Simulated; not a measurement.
**In2AsN: how the settings move a single-point run**

Aim: see which settings change the result for In2AsN, by how much, and at what cost. The cell is built on a prototype (ordering on wurtzite) and needn't be the phase found in nature.

Program: an electronic-structure code. Level of theory: reference: DFT, r2SCAN, plane waves, PAW. These are calculated values, not measurements.

3 further runs of the same task are left out: 1 for a known fault of the program, 2 that didn't finish.

### Step 1. The starting structure

Symmetry: P3m1, No. 156, trigonal system. Conventional cell: a = 3.886 Å, b = 3.886 Å, c = 6.572 Å, α = 90.00°, β = 90.00°, γ = 120.00°. Around N (site symmetry 3m) lie 4 In at 2.17 to 2.31 Å. Around As (site symmetry 3m) lie 4 In at 2.54 to 2.65 Å. In (site symmetry 3m) has 1 N at 2.17 Å and 3 As at 2.54 Å as nearest neighbours. In (site symmetry 3m) is surrounded by 3 N at 2.31 Å and 1 As at 2.65 Å.

Coordinates:

```
CELL_PARAMETERS angstrom
3.88573 0.00000 0.00000
-1.94286 3.36514 0.00000
0.00000 0.00000 6.57232
ATOMIC_POSITIONS crystal
N 0.66667 0.33333 0.00192
As 0.33333 0.66667 0.48987
In 0.66667 0.33333 0.67231
In 0.33333 0.66667 0.08590
```

### Step 2. The reference run

Contents of input.yaml:

```yaml
crystal:
  lattice:
    - [3.8857293516, 0.0, 0.0]
    - [-1.9428646758, 3.3651403307, 0.0]
    - [0.0, 0.0, 6.57232456]
  atoms:
    - { symbol: "N", position: [0.6666666667, 0.3333333333, 0.0019160996] }
    - { symbol: As, position: [0.3333333333, 0.6666666667, 0.4898705545] }
    - { symbol: In, position: [0.6666666667, 0.3333333333, 0.6723088923] }
    - { symbol: In, position: [0.3333333333, 0.6666666667, 0.0859044537] }
kpoints:
  mp_grid: { grid: [6, 6, 4] }
hamiltonian:
  xc: r2scan
scf:
  occupations: { method: fermi_dirac, width: 0.02 }
  n_extra_bands: 5
output:
  forces: true
  stress: true
  eigenvalues: true
```

Launch:

```
$ dft run input.yaml --threads 4 --pin off --max-ram 3686MiB --backend cpu --events-out ev --progress --plain --runs-dir out
```

### Step 3. Changed: ecutwfc 750

Edit input.yaml of step 2 so:

```diff
@@ -21 +21,3 @@
   eigenvalues: true
+basis:
+  ecutwfc: 750
```

### Step 4. Variant: accuracy low

Edit input.yaml of step 2 so:

```diff
@@ -21 +21,2 @@
   eigenvalues: true
+accuracy: low
```

### Step 5. Variant: occupations.method methfessel_paxton, occupations.width 0.5

Edit input.yaml of step 2 so:

```diff
@@ -15,3 +15,3 @@
 scf:
-  occupations: { method: fermi_dirac, width: 0.02 }
+  occupations: { method: methfessel_paxton, width: 0.5 }
   n_extra_bands: 5
```

### Step 6. Variant: occupations.method cold, occupations.width 0.5

Edit input.yaml of step 2 so:

```diff
@@ -15,3 +15,3 @@
 scf:
-  occupations: { method: fermi_dirac, width: 0.02 }
+  occupations: { method: cold, width: 0.5 }
   n_extra_bands: 5
```

### Step 7. Changing settings: occupations.width 0.001

Edit input.yaml of step 2 so:

```diff
@@ -15,3 +15,3 @@
 scf:
-  occupations: { method: fermi_dirac, width: 0.02 }
+  occupations: { method: fermi_dirac, width: 0.001 }
   n_extra_bands: 5
```

### Step 8. Changed: symmetry.detect false

Edit input.yaml of step 2 so:

```diff
@@ -10,2 +10,3 @@
     - { symbol: In, position: [0.3333333333, 0.6666666667, 0.0859044537] }
+  symmetry: { detect: false }
 kpoints:
```

Before running it: what results should come out? Wanted: for each run, ending; energy change; pressure; gap; force.

The runs gave:

```
                                                           run     ending        energy change  pressure (GPa)  gap (eV)  force (eV/Å)  cycles   time
                                                     reference  converged                    0             0.0      0.00          0.01       7  3.5 s
                                                1: ecutwfc 750  converged        -1.1 meV/atom             0.0      0.00          0.01       7  5.1 s
                                               2: accuracy low  converged         0.0 meV/atom             0.0      0.00          0.01       7  3.3 s
3: occupations.method methfessel_paxton, occupations.width 0.5  converged  +0.9 meV/atom (σ→0)             0.0      0.00          0.00       7  3.3 s
             4: occupations.method cold, occupations.width 0.5  converged  +1.5 meV/atom (σ→0)             0.0      0.00          0.02       7  3.3 s
                                    5: occupations.width 0.001  converged  +0.1 meV/atom (σ→0)             0.0      0.00          0.01      14  4.8 s
                                      6: symmetry.detect false  converged         0.0 meV/atom             0.0      0.00          0.01       7  9.5 s
```

Residual by cycle in the longest SCF loop of each run; runs are numbered as in the table. The quantity is the density residual dr2, in eV.

```
cycle  reference    run 1    run 2    run 3    run 4    run 5    run 6
    1     0.0474   0.0473   0.0474   0.0632   0.0585   0.0473   0.0474
    2     0.0177   0.0177   0.0177   0.0224   0.0207   0.0269   0.0177
    3    0.00126  0.00128  0.00126  0.00112  0.00107   0.0137  0.00126
    5     1.7e-6   2.0e-6   1.7e-6   1.9e-6   2.3e-6  0.00251   1.7e-6
    6     4.4e-7   6.2e-7   4.4e-7   5.8e-7   7.2e-7   7.1e-4   4.6e-7
    7     3.5e-8   2.8e-8   3.5e-8   1.9e-8   1.6e-8   2.2e-4   3.4e-8
    8          -        -        -        -        -   2.4e-5        -
    9          -        -        -        -        -   5.7e-6        -
   10          -        -        -        -        -   5.9e-7        -
   12          -        -        -        -        -   2.5e-7        -
   13          -        -        -        -        -   1.2e-7        -
   14          -        -        -        -        -   3.0e-8        -
```

What this shows: Semilocal functionals close small gaps, so the missing gap need not be the real solid's. Of the variants the dearest is «symmetry.detect false» (9.5 s), the cheapest «occupations.method methfessel_paxton, occupations.width 0.5» (3.3 s), on a shared host.

Time and hardware: 7 timed runs behind this (inputs of 4 atoms) took 3.3 to 9.5 s of wall time each (median 3.5 s), on 4 threads (processor not recorded). Of these: r2SCAN single point, 3.5 s. The program was a development build.
